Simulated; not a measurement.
# CAM-B3LYP/cc-pVDZ run of As4 (arsenic tetramer)

What is the electronic atomisation energy of As4 (arsenic tetramer) at CAM-B3LYP/cc-pVDZ? 

The results are computed with an electronic-structure code.

24 further runs of the same task are left out: 7 that didn't finish, 17 set aside as unsound or not needed. Runs told in other sessions of the task aren't counted.

## (1) Starting point

As4 has 4 atoms, charge 0, and is taken as a singlet. SMILES: `[As]12[As]3[As]1[As]23`. The coordinates come from a PBE0-D4/def2-TZVP relaxation.

Bond lengths: As1–As2 2.424 Å, As1–As3 2.424 Å, As2–As3 2.424 Å, As1–As4 2.424 Å, As2–As4 2.424 Å, As3–As4 2.424 Å. Some angles: As1–As2–As3 60.0°, As1–As2–As4 60.0°, As3–As2–As4 60.0°, As2–As1–As3 60.0°, As2–As1–As4 60.0°, As3–As1–As4 60.0°, As1–As3–As2 60.0°, As1–As3–As4 60.0°, As2–As3–As4 60.0°, As1–As4–As2 60.0°.

## (2) A single-point energy at CAM-B3LYP/cc-pVDZ

The input, in.yaml:

```yaml
crystal:
  periodic: [false, false, false]
  atoms:
    - {symbol: As, position_ang: [0.408230, -1.037610, 0.980150]}
    - {symbol: As, position_ang: [-0.244980, 1.281220, 0.708840]}
    - {symbol: As, position_ang: [-1.243230, -0.430680, -0.687660]}
    - {symbol: As, position_ang: [1.079970, 0.187070, -1.001320]}
basis:
  gaussian:
    orbitals: cc-pVDZ
hamiltonian:
  xc: {name: CAM-B3LYP}
accuracy: high
output: {orbitals: {seedname: orbitals}}
```

Command:

```
dft run in.yaml --threads 1 --pin off --max-ram 3480MiB --events-out events.jsonl --progress --plain --runs-dir runs
```

What it wrote:

```text
Warning: RAYON_NUM_THREADS=1 ignored (pool sized by the plan → 1); use --threads N
Functional definition: CAM-B3LYP
  name "CAM-B3LYP"
  parameter alpha = 0.19
  parameter beta = 0.46
  parameter omega = 0.33/bohr
  parameter ac = 0.81
  exchange = (1 - alpha - beta)*b88_x + beta*b88_x_sr(omega) + alpha*exact_x + beta*exact_x_lr(omega)
  correlation = (1 - ac)*vwn5_c + ac*lyp_c
2312 factors; integrals over basis functions are off by at most 4.5e-9 eV
406 factors; integrals over basis functions are off by at most 1.4e-9 eV
mean field evaluation 1: about -243377.4496 eV, gradient 4.4e0 eV
mean field evaluation 2: about -243377.5442 eV, gradient 1.4e0 eV
mean field evaluation 4: about -243377.5548 eV, gradient 1.4e-1 eV
mean field evaluation 8: about -243377.6556 eV, gradient 8.6e-4 eV
mean field evaluation 16: about -243377.6556 eV, gradient 1.9e-7 eV
mean field -243377.65563161 eV, -8943.9638771615 hartree, gradient 1.5e-8 eV, S^2 0.000000; 0 other end points of the search recorded, 0 dependent functions left out
reference -243377.65564683 eV, -8943.9638777210 hartree; 66, 66 occupied and 42, 42 virtual orbitals, 2312 factors
Total energy: -243377.65564683 eV, -8943.9638777210 hartree
```

Run time: 11 s. Hardware: 1 thread of Intel Xeon Platinum 8559C (Emerald Rapids), shared host; peak memory 0.71 GiB.

## (3) The As atom at the same level

The input, run.yaml:

```yaml
crystal:
  periodic: [false, false, false]
  atoms:
    - {symbol: As, position_ang: [0.000000, 0.000000, 0.000000]}
basis:
  gaussian:
    orbitals: cc-pVDZ
magnetization:
  spin_polarized: true
  initial_magnetization: 3
hamiltonian:
  xc: {name: CAM-B3LYP}
accuracy: high
```

Run the same way, it converges to -2235.90370 Eh (log not shown).

## (4) Summary of results

Level: CAM-B3LYP/cc-pVDZ.

```
                     quantity           value
       molecule: total energy  -8943.96388 Eh
        molecule: HOMO energy        -8.01 eV
        molecule: LUMO energy         0.13 eV
      molecule: HOMO–LUMO gap         8.14 eV
        As atom: total energy  -2235.90370 Eh
                As atom: ⟨S²⟩           3.750
electronic atomisation energy        9.499 eV
```

What this shows: Taking the molecule apart into free atoms costs 9.50 eV (219 kcal/mol), before zero-point energy and without spin-orbit coupling.
